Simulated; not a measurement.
# AlN: restoring forces

AlN is deformed so: atom 2 (N) moved by (0.021, 0.021, 0.000) Å. What stress and forces result, by LAPW, PAW and all-electron datasets made for the crystal?

Computed with an electronic-structure code (DFT PBE, scalar-relativistic, unless a step's input says otherwise).

1 further run of the same task is left out (set aside as unsound or not needed).

## 1. The system as given

Symmetry: F-43m, No. 216, cubic system. Conventional cell: a = 4.403 Å, b = 4.403 Å, c = 4.403 Å, α = 90.00°, β = 90.00°, γ = 90.00°. Al (site symmetry -43m) is surrounded by 4 N at 1.91 Å. N (site symmetry -43m) has 4 Al at 1.91 Å as nearest neighbours.

Structure file:

```
CELL_PARAMETERS angstrom
0.00000 2.20160 2.20160
2.20160 0.00000 2.20160
2.20160 2.20160 0.00000
ATOMIC_POSITIONS crystal
Al 0.00000 0.00000 0.00000
N 0.25000 0.25000 0.25000
```

Atoms are numbered in the order of the input: Al1, N2.

## 2. The deformed structure

Space group F-43m before, Cm after.

## 3. All-electron LAPW

Contents of input.yaml:

```yaml
crystal:
  lattice:
    - [0.0, 2.2016024868, 2.2016024868]
    - [2.2016024868, 0.0, 2.2016024868]
    - [2.2016024868, 2.2016024868, 0.0]
  atoms:
    - { symbol: Al, position: [0.0, 0.0, 0.0] }
    - { symbol: "N", position: [0.25, 0.25, 0.2596352544] }
kpoints:
  mp_grid: { grid: [13, 13, 13] }
scf:
  occupations: { method: fermi_dirac, width: 0.08 }
hamiltonian:
  xc: pbe
  pseudopotentials: { kind: all_electron, lapw: { basis_error: 0.001 } }
output:
  forces: true
  stress: true
  eigenvalues: true
```

What it wrote:

```text
LAPW: plane waves up to 10.011 Å⁻¹, error target 1.0e-3 eV per atom; small_component_spin mean_spin; N in spheres of 0.903 Å, 7 of its electrons in bands, Dirac shells []; Al in spheres of 0.980 Å, 11 of its electrons in bands, Dirac shells []
Engine: dft
Pseudopotentials: kind: all_electron
Pseudopotential: Al, LAPW, valence charge 11, Koelling and Harmon's equation, gaussian nucleus
Pseudopotential: N, LAPW, valence charge 7, Koelling and Harmon's equation, gaussian nucleus
Functional definition: PBE
  parameter kappa = 0.804
  parameter beta = 0.06672455060314922
  exchange = pbe_x(kappa = kappa, mu = beta*pi^2/3)
  correlation = pbe_c(beta = beta)
Crystal: 2 atoms, lattice volume = 21.343 Å³
Basis set: ecut = 381.8090837155005 eV, 339 PW (Γ), exchange–correlation at level 2
Bands: 13, of which v1, the nominal top of the filled ones, is band 9 counted from 1 (8 counted from 0)
Symmetry: 2 space group operations
Space group: Cm (ITA 8), of the structure as read, at distance tolerance 2.8e-5 Å
k-points: 595 of 2197 (time reversal used)
Non-local potential: Al, projectors of the file, none
Non-local potential: N, projectors of the file, none
Initial density: superposition of atomic densities (chi_scale 0.1, normalization cell, long waves kept (reshape's long-wave potential 0.00 eV rms))
Initial wavefunctions: plane waves of lowest kinetic energy (no species holds an atomic orbital)
Functional: x = pbe(κ = 0.804, μ = 0.2195149727645171), c = pbe(β = 0.06672455060314922)
iter 1 solved again at ethr=3.16e-2 eV; its pass at ethr=1.00e-1 eV (dr2=5.68e0 eV) is discarded
SCF iter   1: F=—  HF=-8102.702834 eV  |F-HF|=—  |Δ(HF+E_count)|=         —  Δρ=1.48e-1  dr2=5.68e0  ethr=3.16e-2  ⟨swp⟩=2.0  Hψ=52028  notcnv=0
preconditioner: auto → none  [insulator: Δε(μ)=5.596 eV  Ē_g=16.736 eV  σ=0.080 eV  W_gap=1.00  n_scr=8 (ndim 8)  ℏωp=22.7 eV  f_vac=0.000  D(μ)=0.00/eV (n_scr^D=0)  ε∞_Penn≈2.8]
iter 2 solved again at ethr=1.83e-3 eV; its pass at ethr=3.16e-2 eV (dr2=3.29e-1 eV) is discarded
SCF iter   2: F=—  HF=-8100.718177 eV  |F-HF|=—  |Δ(HF+E_count)|=    1.98e0  Δρ=4.75e-2  dr2=3.30e-1  ethr=1.83e-3  ⟨swp⟩=2.0  Hψ=41519  notcnv=0
SCF iter   3: F=—  HF=-8100.361102 eV  |F-HF|=—  |Δ(HF+E_count)|=   3.57e-1  Δρ=1.71e-2  dr2=5.32e-2  ethr=1.83e-3  ⟨swp⟩=3.0  Hψ=24767  notcnv=0
SCF iter   4: F=—  HF=-8100.360084 eV  |F-HF|=—  |Δ(HF+E_count)|=         —  Δρ=5.77e-4  dr2=5.96e-5  ethr=2.96e-4  ⟨swp⟩=2.0  Hψ=23141  notcnv=0
the basis was enlarged: its passes take 336.6 KiB over the memory plan, 1 of 1 planned eigensolver slots
SCF iter   5: F=—  HF=-8100.359834 eV  |F-HF|=—  |Δ(HF+E_count)|=   2.50e-4  Δρ=2.77e-4  dr2=1.74e-5  ethr=3.31e-7  ⟨swp⟩=3.0  Hψ=22610  notcnv=0
SCF iter   6: F=—  HF=-8100.359820 eV  |F-HF|=—  |Δ(HF+E_count)|=   1.37e-5  Δρ=8.88e-5  dr2=5.98e-7  ethr=9.68e-8  ⟨swp⟩=2.0  Hψ=20841  notcnv=0
SCF iter   7: F=-8100.359820 eV  HF=-8100.359820 eV  |F-HF|=1.12e-8  |Δ(HF+E_count)|=   1.25e-7  Δρ=9.33e-6  dr2=7.98e-9  ethr=3.32e-9  ⟨swp⟩=3.0  Hψ=22056  notcnv=0
SCF 1 converged in 7 iterations: F = -8100.359820 eV  dr2 = 7.98e-9
SCF converged after 7 iterations
Free energy (F): -8100.359820 eV
Harris-Foulkes:  -8100.359820 eV  (|F-HF|=1.12e-8)
Internal energy: -8100.359820 eV  (E = F + TS)
E sigma→0 (E₀):  -8100.359820 eV
Fermi energy:    10.007351 eV
--- Per-component energies (eV) ---
  E_band       = -1211.870762
  E_kinetic    = 8109.931445
  E_xc         = -696.922849
  E_electrostatic = -15513.368416  (all electrons and nuclei)
  E_smearing   = -0.000000  (= −TS)
  E_closure    = 0.000000  (closes the sum)
  E_atoms      = -8085.525438  (free atoms, spherical and without spin; not in F)
  Σ components = -8100.359820   (vs F -8100.359820, Δ=0.00e0)
  Basis errors (estimates in eV, not in F): energy 4.8e-4 per atom: plane waves 4.5e-4 (2.8e-4 summed), levels above the bands 6.7e-63, relativity 3.7e-8, radial functions 3.6e-5, core shells 5.2e-12; eigenvalues (radial functions only) 5.1e-6; not estimated: angular momenta, meshes, grids; target (lapw.basis_error) 1.0e-3; muffin-tin radii N 0.903 Å, Al 0.980 Å
--- Forces (eV/Å), atoms counted from 1 ---
  atom   1  Al     0.29056129     0.29056129    -0.02564007
  atom   2  N     -0.29055384    -0.29055384     0.02564043
  max |Σ_I F_I| component: 7.45e-6 eV/Å
--- Stress (GPa, compression-positive) ---
       -0.018589       0.121754      -1.275330
        0.121754      -0.018589      -1.275330
       -1.275330      -1.275330       0.059725
  P = ⅓ Tr σ = 0.0075 GPa (0.075 kbar)
--- Band table (eV; the first three rows and the last of 595) ---
  k-point 0: bands = ["-365.3524", "-92.2553", "-53.7222", "-53.7161", "-53.7100", "-6.6254", "8.1385", "8.2178", "8.2960", "12.1972", "20.5305", "20.5400", "20.5533"]
  k-point 1: bands = ["-365.3524", "-92.2552", "-53.7223", "-53.7162", "-53.7105", "-6.5404", "7.6398", "8.1869", "8.2611", "12.6152", "20.3075", "20.6237", "20.6352"]
  k-point 2: bands = ["-365.3524", "-92.2551", "-53.7226", "-53.7164", "-53.7120", "-6.2931", "6.5334", "8.1039", "8.1760", "13.4588", "19.7412", "20.7246", "20.7574"]
  k-point 594: bands = ["-365.3524", "-92.2544", "-53.7312", "-53.7179", "-53.7118", "-4.6117", "2.5998", "7.3994", "7.6379", "15.7013", "17.2024", "19.4071", "19.6977"]
```

Wall time 90 s (1 thread, shared host).

Result: pressure 0.01 GPa; gap on the k mesh 3.31 eV (an odd mesh misses the zone boundary); largest force 0.412 eV/Å.

## 4. PAW with frozen cores

input.yaml, as its differences from that of step 3:

```diff
@@ -14,3 +14,3 @@
   xc: pbe
-  pseudopotentials: { kind: all_electron, lapw: { basis_error: 0.001 } }
+  pseudopotentials: { kind: paw }
 output:
@@ -19 +19,2 @@
   eigenvalues: true
+  efg: { contact_densities: true }
```

What it wrote:

```text
[... 1 set-up line as earlier in the session ...]
Pseudopotentials: kind: paw
Pseudopotential: Al, paw, valence charge 3, recommended cutoff 420 eV (normal)
Pseudopotential: N, paw, valence charge 5, recommended cutoff 420 eV (normal)
[... 5 set-up lines as earlier in the session ...]
Crystal: 2 atoms, lattice volume = 21.343 Å³
Basis set: ecut = 420 eV, 411 PW (Γ), exchange–correlation on 48×48×48 points (8 copies of the dense FFT grid, shifted against one another)
Bands: 8, of which v1, the nominal top of the filled ones, is band 4 counted from 1 (3 counted from 0)
[... 2 set-up lines as earlier in the session ...]
k-points: 595 of 2197 (time reversal used)
Non-local potential: Al, projectors of the file, l = 0: 2, l = 1: 2, l = 2: 1
Non-local potential: N, projectors of the file, l = 0: 2, l = 1: 2, l = 2: 1
PAW form: soft (Blöchl's): semilocal exchange-correlation on the pseudo side does not see the compensation charge
PAW one-centre angular grid: Al, 110 points (default); XC on 64 Gauss nodes
PAW one-centre angular grid: N, 110 points (default); XC on 64 Gauss nodes
Initial density: superposition of atomic densities (neutral atoms: chi_scale 0, normalization atom), corrected by the library's trained network
Initial wavefunctions: pseudopotential atomic-orbital guess
[... 1 set-up line as earlier in the session ...]
SCF iter   1: F=—  HF=-924.204702 eV  |F-HF|=—  |Δ(HF+E_count)|=         —  Δρ=7.21e-4  dr2=3.96e-5  ethr=1.77e-3  ⟨swp⟩=4.6  Hψ=34475  notcnv=0
preconditioner: auto → none  [insulator: Δε(μ)=3.322 eV  Ē_g=15.170 eV  σ=0.080 eV  W_gap=1.00  n_scr=0 (ndim 8)  ℏωp=22.7 eV  f_vac=0.000  D(μ)=0.00/eV (n_scr^D=0)  ε∞_Penn≈3.2]
SCF iter   2: F=—  HF=-924.204875 eV  |F-HF|=—  |Δ(HF+E_count)|=   1.73e-4  Δρ=3.44e-4  dr2=9.60e-6  ethr=4.95e-7  ⟨swp⟩=2.5  Hψ=11885  notcnv=0
SCF iter   3: F=—  HF=-924.204909 eV  |F-HF|=—  |Δ(HF+E_count)|=   3.39e-5  Δρ=1.82e-4  dr2=4.36e-6  ethr=1.20e-7  ⟨swp⟩=2.0  Hψ=6943  notcnv=0
iter 4 did not close the SCF: its close was put off for the readings that it lacked (scf_convergence_deferred on its scf_iter line)
SCF iter   4: F=-924.204911 eV  HF=-924.204911 eV  |F-HF|=1.42e-7  |Δ(HF+E_count)|=   2.21e-6  Δρ=2.47e-5  dr2=4.36e-8  ethr=5.45e-8  ⟨swp⟩=2.5  Hψ=7016  notcnv=0
iter 5 did not close the SCF: its close was put off for the readings that it lacked (scf_convergence_deferred on its scf_iter line)
SCF iter   5: F=-924.204911 eV  HF=-924.204911 eV  |F-HF|=1.89e-9  |Δ(HF+E_count)|=   1.52e-7  Δρ=3.20e-6  dr2=7.65e-10  ethr=5.45e-10  ⟨swp⟩=2.0  Hψ=6798  notcnv=0
SCF iter   6: F=-924.204911 eV  HF=-924.204911 eV  |F-HF|=3.89e-11  |Δ(HF+E_count)|=   2.09e-9  Δρ=4.48e-7  dr2=1.47e-11  ethr=9.56e-12  ⟨swp⟩=1.1  Hψ=14182  notcnv=0
SCF 1 converged in 6 iterations: F = -924.204911 eV  dr2 = 1.47e-11
SCF converged after 6 iterations
Free energy (F): -924.204911 eV
Harris-Foulkes:  -924.204911 eV  (|F-HF|=3.89e-11)
Internal energy: -924.204911 eV  (E = F + TS)
E sigma→0 (E₀):  -924.204911 eV
Fermi energy:    8.514610 eV
--- Per-component energies (eV) ---
  E_band       = 13.735324
  E_kinetic    = 158.458450
  E_local      = -225.037477  (includes V_loc(G=0)·N_el)
  E_nonlocal   = 55.309495
  E_hartree    = 77.858748
  E_xc         = -101.545107
  E_vxc        = -107.581250  (∫ρ·V_xc dr)
  E_paw        = -595.036944  (= ΣΔE_a)
  E_vpaw       = -23.131483  (= ΣTr[D̂ρ^β])
  E_aug_tail   = 0.000097  (compensation charges beyond the density's cutoff)
  E_ewald      = -294.212172
  E_smearing   = -0.000000  (= −TS)
  E_closure    = 0.000000  (closes the sum)
  Σ components = -924.204911   (vs F -924.204911, Δ=0.00e0)
--- Forces (eV/Å), atoms counted from 1 ---
  atom   1  Al     0.29015193     0.29015193    -0.02551550
  atom   2  N     -0.29015319    -0.29015319     0.02551568
  max |Σ_I F_I| component: 1.27e-6 eV/Å
--- Stress (GPa, compression-positive) ---
        0.073896       0.120880      -1.274095
        0.120880       0.073896      -1.274095
       -1.274092      -1.274092       0.152289
  P = ⅓ Tr σ = 0.1000 GPa (1.000 kbar)
--- PAW observables at the nuclei: V_zz in 10²¹ V/m², potentials from the cell's mean, atoms counted from 1 ---
  atom   1  Al V_zz =    -0.599059   η = 0.9603   by run symmetry: allowed
            electrostatic potential = -1230.929622 V   contact ρ = 10081.570100 e/Å³
  atom   2  N  V_zz =    -0.057380   η = 0.8699   by run symmetry: allowed
            electrostatic potential = -516.311487 V   contact ρ = 1412.789065 e/Å³
--- Band table (eV; the first three rows and the last of 595) ---
  k-point 0: bands = ["-8.1094", "6.6419", "6.7212", "6.7993", "10.6949", "19.0561", "19.0653", "19.0780"]
  k-point 1: bands = ["-8.0248", "6.1436", "6.6905", "6.7647", "11.1139", "18.8316", "19.1487", "19.1598"]
  k-point 2: bands = ["-7.7785", "5.0387", "6.6080", "6.6800", "11.9595", "18.2626", "19.2461", "19.2781"]
  k-point 594: bands = ["-6.1028", "1.1125", "5.9060", "6.1438", "14.2095", "15.7080", "17.9137", "18.2038"]
```

Run time: 8.5 s. Hardware: 1 thread, shared host.

In short: pressure 0.10 GPa; gap on the k mesh 3.32 eV (an odd mesh misses the zone boundary); largest force 0.411 eV/Å; Vzz Al1 -0.60 (η = 0.96), N2 -0.06 (η = 0.87) (10²¹ V/m²).

## 5. All-electron PAW on datasets made for the crystal

input.yaml, as its differences from that of step 4:

```diff
@@ -14,3 +14,3 @@
   xc: pbe
-  pseudopotentials: { kind: paw }
+  pseudopotentials: { kind: all_electron, datasets: crystal }
 output:
```

What it wrote, cut to the lines that bear on the results:

```text
[...]
[... 1 set-up line as earlier in the session ...]
Pseudopotential: Al, paw, valence charge 11, recommended cutoff 360 eV (normal), Koelling and Harmon's equation, gaussian nucleus
Pseudopotential: N, paw, valence charge 5, recommended cutoff 360 eV (normal), Koelling and Harmon's equation, gaussian nucleus
[... 1 set-up line as earlier in the session ...]
[...]
Crystal: 2 atoms, lattice volume = 21.343 Å³
Basis set: ecut = 360 eV, 331 PW (Γ), exchange–correlation on 48×48×48 points (8 copies of the dense FFT grid, shifted against one another)
Bands: 8, of which v1, the nominal top of the filled ones, is band 4 counted from 1 (3 counted from 0)
[... 2 set-up lines as earlier in the session ...]
k-points: 595 of 2197 (time reversal used)
[...]
--- Forces (eV/Å), atoms counted from 1 ---
  atom   1  Al     0.29059320     0.29059320    -0.02566536
  atom   2  N     -0.29059346    -0.29059346     0.02566562
[...]
--- Stress (GPa, compression-positive) ---
       -0.020736       0.121945      -1.275492
        0.121945      -0.020736      -1.275492
       -1.275492      -1.275492       0.057596
  P = ⅓ Tr σ = 0.0054 GPa (0.054 kbar)
  It holds what live shells' own plane waves past their cutoff add
--- PAW observables at the nuclei: V_zz in 10²¹ V/m², potentials from the cell's mean, atoms counted from 1 ---
  atom   1  Al V_zz =    -0.595540   η = 0.9624   by run symmetry: allowed
            electrostatic potential = -1230.714622 V   contact ρ = 10087.654093 e/Å³
  atom   2  N  V_zz =    -0.061230   η = 0.8806   by run symmetry: allowed
            electrostatic potential = -516.352338 V   contact ρ = 1413.037140 e/Å³
--- Band table (eV; the first three rows and the last of 595) ---
  k-point 0: bands = ["-6.6253", "8.1385", "8.2179", "8.2961", "12.1973", "20.5306"]
[...]
```

It took 33 s on 1 thread, shared host.

This run gives: pressure 0.01 GPa; gap on the k mesh 3.31 eV (an odd mesh misses the zone boundary); largest force 0.412 eV/Å; Vzz Al1 -0.60 (η = 0.96), N2 -0.06 (η = 0.88) (10²¹ V/m²).

## 6. Stress and forces compared

Stress (GPa, compression positive):

| method | xx | yy | zz | yz | xz | xy |
| --- | --- | --- | --- | --- | --- | --- |
| LAPW | -0.02 | -0.02 | 0.06 | -1.28 | -1.28 | 0.12 |
| PAW | 0.07 | 0.07 | 0.15 | -1.27 | -1.27 | 0.12 |
| crystal datasets | -0.02 | -0.02 | 0.06 | -1.28 | -1.28 | 0.12 |

Forces (eV/Å):

| atom | LAPW x | LAPW y | LAPW z | PAW x | PAW y | PAW z | crystal datasets x | crystal datasets y | crystal datasets z |
| --- | --- | --- | --- | --- | --- | --- | --- | --- | --- |
| Al1 | 0.291 | 0.291 | -0.026 | 0.290 | 0.290 | -0.026 | 0.291 | 0.291 | -0.026 |
| N2 | -0.291 | -0.291 | 0.026 | -0.290 | -0.290 | 0.026 | -0.291 | -0.291 | 0.026 |

```
          method  pressure (GPa)  gap on the k mesh (eV)  largest force (eV/Å)  Vzz Al1 (10²¹ V/m²)  Vzz N2 (10²¹ V/m²)  SCF cycles, all passes   time
            LAPW            0.01                    3.31                 0.412                    –                   –                       7   90 s
             PAW            0.10                    3.32                 0.411                -0.60               -0.06                       6  8.5 s
crystal datasets            0.01                    3.31                 0.412                -0.60               -0.06                       8   33 s
```

## 7. Outcome

| quantity | value |
| --- | --- |
| pressure | LAPW 0.01, PAW 0.10, crystal datasets 0.01 GPa |
| largest shear or deviatoric stress (LAPW) | 1.28 GPa |
| force on N2 along the move | -0.411 eV/Å |

What this shows: The force on N2 points against the move, a stiffness of 13.70 eV/Å² with all periodic images moving together. No run of the undeformed cell stands beside it, so the pressure holds what the given cell had before the change. PAW: stress within 0.09 GPa of LAPW, forces within 1 meV/Å. Crystal datasets: stress within 0.01 GPa of LAPW, forces within 1 meV/Å.
